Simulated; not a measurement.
# Cu(CNMe)(SH) (C₂H₄CuNS): geometry optimisation

The task: find the minimum of Cu(CNMe)(SH) (C₂H₄CuNS) nearest to the start.

Computed with an electronic-structure code. Level: RKS PBE-D4/def2-TZVP.

### Step 1. Starting geometry

9 atoms, charge 0, spin multiplicity 1.

Atoms are counted from 1 here; the program's logs count them from 0.

Bond lengths: Cu1–C2 1.806 Å, Cu1–S8 2.152 Å, C2–N3 1.184 Å, N3–C4 1.408 Å, C4–H5 1.109 Å, C4–H6 1.110 Å, C4–H7 1.110 Å, S8–H9 1.366 Å. Angles: C2–Cu1–S8 178.2°, Cu1–C2–N3 179.6°, C2–N3–C4 179.7°, N3–C4–H5 110.2°, N3–C4–H6 110.5°, N3–C4–H7 110.4°, H5–C4–H6 108.6°, H5–C4–H7 108.5°, H6–C4–H7 108.6°, Cu1–S8–H9 91.8°.

Coordinates:

```xyz
9

Cu    0.11947    0.05657   -2.12785
C     0.11208    0.05272   -0.32183
N     0.11443    0.05319    0.86196
C     0.12355    0.05813    2.27006
H     1.04218    0.55432    2.64494
H     0.09803   -0.97979    2.66166
H    -0.75832    0.60637    2.66114
S     0.19038    0.09041   -4.27855
H    -1.04180   -0.49191   -4.37154
```

### Step 2. Relaxation

input.yaml reads:

```yaml
crystal:
  periodic: [false, false, false]
  atoms:
    - { symbol: Cu, position_ang: [0.119471, 0.056573, -2.127851] }
    - { symbol: C, position_ang: [0.112082, 0.052723, -0.321825] }
    - { symbol: "N", position_ang: [0.114427, 0.053192, 0.861957] }
    - { symbol: C, position_ang: [0.123547, 0.058134, 2.27006] }
    - { symbol: H, position_ang: [1.04218, 0.554316, 2.644943] }
    - { symbol: H, position_ang: [0.098032, -0.979795, 2.661656] }
    - { symbol: H, position_ang: [-0.758324, 0.606374, 2.661142] }
    - { symbol: S, position_ang: [0.190381, 0.090407, -4.278551] }
    - { symbol: H, position_ang: [-1.041797, -0.491914, -4.371541] }
basis:
  gaussian: { orbitals: def2-TZVP }
hamiltonian:
  xc: pbe
  dispersion: d4
output:
  forces: true
relax:
  f_tol: 0.003
  max_steps: 120
```

Command:

```
$ dft run input.yaml --threads 1 --pin off --max-ram 2560MiB --backend cpu --events-out ev --progress --plain --runs-dir out
```

Standard output:

```text
Warning: RAYON_NUM_THREADS=1 ignored (pool sized by the plan → 1); use --threads N
The last accepted step is kept in <dir> (removed where the run ends without a failure and the disk answers)
Engine: dft, aarch64-unknown-linux-gnu
Functional definition: PBE
  parameter kappa = 0.804
  parameter beta = 0.06672455060314922
  exchange = pbe_x(kappa = kappa, mu = beta*pi^2/3)
  correlation = pbe_c(beta = beta)
1405 factors; their error is unknown
mean field evaluation 1: about -59084.6384 eV, gradient 6.0e1 eV
mean field evaluation 2: about -59070.6325 eV, gradient 1.1e2 eV
mean field evaluation 4: about -59091.4541 eV, gradient 3.0e1 eV
mean field evaluation 8: about -59092.5010 eV, gradient 4.3e-1 eV
mean field evaluation 16: about -59092.4524 eV, gradient 2.5e-3 eV
mean field -59092.45239577 eV, -2171.6075712417 hartree, gradient 1.7e-5 eV, S^2 0.000000; 0 other end points of the search recorded, 0 dependent functions left out
the calculation of the forces begins
reference -59092.45244564 eV, -2171.6075730745 hartree; 34, 34 occupied and 165, 165 virtual orbitals, 1405 factors
relax step   1: F+E_penalty+E_count = -59092.62931489 eV  Δ(F+E_penalty+E_count) = +0.000e0 eV  max|allowed force component| = 1.068e0 eV/Å  Δτ_max = 0.0000 Å  (33 SCF iters, accepted)
these checks for a lower state are left out or cut short: starts, cluster_reference, orbital_swaps, neighbouring_geometries, increment
1405 factors; their error is unknown
mean field -59092.46439567 eV, -2171.6080122299 hartree, gradient 5.9e-6 eV, S^2 0.000000; 0 other end points of the search recorded, 0 dependent functions left out
the calculation of the forces begins
reference -59092.46444543 eV, -2171.6080140584 hartree; 34, 34 occupied and 165, 165 virtual orbitals, 1405 factors
relax step   2: F+E_penalty+E_count = -59092.64154709 eV  Δ(F+E_penalty+E_count) = -1.223e-2 eV  max|allowed force component| = 2.371e-1 eV/Å  Δτ_max = 0.0177 Å  (36 SCF iters, accepted)
these checks for a lower state are left out or cut short: starts, cluster_reference, orbital_swaps, neighbouring_geometries, increment
1405 factors; their error is unknown
mean field evaluation 32: about -59092.4658 eV, gradient 3.3e-1 eV
mean field -59092.46597426 eV, -2171.6080702421 hartree, gradient 5.5e-6 eV, S^2 0.000000; 0 other end points of the search recorded, 0 dependent functions left out
the calculation of the forces begins
reference -59092.46602397 eV, -2171.6080720690 hartree; 34, 34 occupied and 165, 165 virtual orbitals, 1405 factors
relax step   3: F+E_penalty+E_count = -59092.64314047 eV  Δ(F+E_penalty+E_count) = -1.593e-3 eV  max|allowed force component| = 5.109e-2 eV/Å  Δτ_max = 0.0056 Å  (38 SCF iters, accepted)
these checks for a lower state are left out or cut short: starts, cluster_reference, orbital_swaps, neighbouring_geometries, increment
1405 factors; their error is unknown
mean field -59092.46510244 eV, -2171.6080382033 hartree, gradient 5.8e-6 eV, S^2 0.000000; 0 other end points of the search recorded, 0 dependent functions left out
the calculation of the forces begins
reference -59092.46515215 eV, -2171.6080400301 hartree; 34, 34 occupied and 165, 165 virtual orbitals, 1405 factors
relax step   4: F+E_penalty+E_count = -59092.64222051 eV  Δ(F+E_penalty+E_count) = +9.200e-4 eV  max|allowed force component| = 2.918e-1 eV/Å  Δτ_max = 0.0090 Å  (36 SCF iters, rejected (line search))
these checks for a lower state are left out or cut short: starts, cluster_reference, orbital_swaps, neighbouring_geometries, increment
1405 factors; their error is unknown
mean field -59092.46623059 eV, -2171.6080796620 hartree, gradient 5.6e-6 eV, S^2 0.000000; 0 other end points of the search recorded, 0 dependent functions left out
the calculation of the forces begins
reference -59092.46628030 eV, -2171.6080814889 hartree; 34, 34 occupied and 165, 165 virtual orbitals, 1405 factors
relax step   5: F+E_penalty+E_count = -59092.64330004 eV  Δ(F+E_penalty+E_count) = -1.596e-4 eV  max|allowed force component| = 1.482e-2 eV/Å  Δτ_max = 0.0044 Å  (38 SCF iters, accepted)
these checks for a lower state are left out or cut short: starts, cluster_reference, orbital_swaps, neighbouring_geometries, increment
1405 factors; their error is unknown
mean field -59092.46629056 eV, -2171.6080818658 hartree, gradient 5.6e-6 eV, S^2 0.000000; 0 other end points of the search recorded, 0 dependent functions left out
the calculation of the forces begins
reference -59092.46634027 eV, -2171.6080836928 hartree; 34, 34 occupied and 165, 165 virtual orbitals, 1405 factors
relax step   6: F+E_penalty+E_count = -59092.64331654 eV  Δ(F+E_penalty+E_count) = -1.650e-5 eV  max|allowed force component| = 6.788e-3 eV/Å  Δτ_max = 0.0022 Å  (38 SCF iters, accepted)
these checks for a lower state are left out or cut short: starts, cluster_reference, orbital_swaps, neighbouring_geometries, increment
1405 factors; their error is unknown
mean field evaluation 64: about -59092.4663 eV, gradient 5.6e-6 eV
mean field -59092.46630412 eV, -2171.6080823640 hartree, gradient 5.6e-6 eV, S^2 0.000000; 0 other end points of the search recorded, 0 dependent functions left out
the calculation of the forces begins
reference -59092.46635383 eV, -2171.6080841911 hartree; 34, 34 occupied and 165, 165 virtual orbitals, 1405 factors
relax step   7: F+E_penalty+E_count = -59092.64333264 eV  Δ(F+E_penalty+E_count) = -1.610e-5 eV  max|allowed force component| = 4.231e-3 eV/Å  Δτ_max = 0.0065 Å  (37 SCF iters, accepted)
these checks for a lower state are left out or cut short: starts, cluster_reference, orbital_swaps, neighbouring_geometries, increment
1405 factors; their error is unknown
mean field -59092.46630536 eV, -2171.6080824099 hartree, gradient 5.6e-6 eV, S^2 0.000000; 0 other end points of the search recorded, 0 dependent functions left out
the calculation of the forces begins
reference -59092.46635508 eV, -2171.6080842370 hartree; 34, 34 occupied and 165, 165 virtual orbitals, 1405 factors
relax step   8: F+E_penalty+E_count = -59092.64333646 eV  Δ(F+E_penalty+E_count) = -3.816e-6 eV  max|allowed force component| = 3.206e-3 eV/Å  Δτ_max = 0.0033 Å  (38 SCF iters, accepted)
these checks for a lower state are left out or cut short: starts, cluster_reference, orbital_swaps, neighbouring_geometries, increment
1405 factors; their error is unknown
mean field -59092.46630770 eV, -2171.6080824958 hartree, gradient 5.6e-6 eV, S^2 0.000000; 0 other end points of the search recorded, 0 dependent functions left out
the calculation of the forces begins
reference -59092.46635742 eV, -2171.6080843229 hartree; 34, 34 occupied and 165, 165 virtual orbitals, 1405 factors
relax step   9: F+E_penalty+E_count = -59092.64333703 eV  Δ(F+E_penalty+E_count) = -5.721e-7 eV  max|allowed force component| = 1.932e-3 eV/Å  Δτ_max = 0.0004 Å  (38 SCF iters, accepted)
1405 factors; their error is unknown
mean field evaluation 96: about -59092.5126 eV, gradient 2.6e-2 eV
mean field -59092.46630770 eV, -2171.6080824958 hartree, gradient 5.6e-6 eV, S^2 0.000000; 1 other end points of the search recorded, 0 dependent functions left out
the calculation of the forces begins
reference -59092.46635742 eV, -2171.6080843229 hartree; 34, 34 occupied and 165, 165 virtual orbitals, 1405 factors
Total energy: -59092.64338675 eV, -2171.6145900308 hartree
Atom 0 at     0.123267     0.058486    -2.126518 Å, force     0.000740     0.000360     0.000776 eV/Å
Atom 1 at     0.126535     0.059876    -0.310728 Å, force    -0.001486    -0.000922    -0.000549 eV/Å
Atom 2 at     0.123527     0.058376     0.863311 Å, force     0.001932     0.001304     0.000210 eV/Å
Atom 3 at     0.122755     0.057777     2.275754 Å, force    -0.000801    -0.000545    -0.000316 eV/Å
Atom 4 at     1.032911     0.549059     2.646825 Å, force    -0.000165    -0.000100    -0.000216 eV/Å
Atom 5 at     0.094090    -0.975409     2.649427 Å, force     0.000044     0.000091     0.000038 eV/Å
Atom 6 at    -0.756559     0.601097     2.649215 Å, force     0.000091    -0.000005     0.000132 eV/Å
Atom 7 at     0.177329     0.084273    -4.263081 Å, force    -0.000179    -0.000089     0.000345 eV/Å
Atom 8 at    -1.043856    -0.493524    -4.384214 Å, force    -0.000176    -0.000095    -0.000419 eV/Å
Dipole moment:    -0.126076    -0.059612     1.815739 e Å
```

Run time: 2.4 min. Hardware: 1 thread of Arm Neoverse N1, shared host; peak memory 0.25 GiB.

The steps of the relaxation:

```csv
step,energy from step 1 (eV),largest force component (eV/Å)
1,0.0000,1.0677
2,-0.0122,0.2371
3,-0.0138,0.0511
4,-0.0129,0.2918
5,-0.0140,0.0148
6,-0.0140,0.0068
7,-0.0140,0.0042
8,-0.0140,0.0032
9,-0.0140,0.0019
```

Distances of close pairs at the start and the end, largest changes first:

```
  bond  before (Å)  after (Å)  change (Å)
Cu1–S8       2.152      2.137      -0.015
 C4–H6       1.110      1.099      -0.011
 C4–H7       1.110      1.099      -0.011
 C4–H5       1.109      1.099      -0.010
Cu1–C2       1.806      1.816      +0.010
 C2–N3       1.184      1.174      -0.010
 S8–H9       1.366      1.356      -0.010
 N3–C4       1.408      1.412      +0.004
```

### Step 3. Results

```
             quantity      value
        energy gained  0.0140 eV
root mean square move    0.013 Å
        dipole moment     8.75 D
```

What this shows: Bond lengths: Cu1–C2 1.816 Å, Cu1–S8 2.137 Å, C2–N3 1.174 Å, N3–C4 1.412 Å, C4–H5 1.099 Å, C4–H6 1.099 Å, C4–H7 1.099 Å, S8–H9 1.356 Å. Angles: C2–Cu1–S8 178.3°, Cu1–C2–N3 179.7°, C2–N3–C4 179.9°, N3–C4–H5 109.7°, N3–C4–H6 109.9°, N3–C4–H7 109.9°, H5–C4–H6 109.1°, H5–C4–H7 109.1°, H6–C4–H7 109.2°, Cu1–S8–H9 93.5°. No frequencies were computed here.
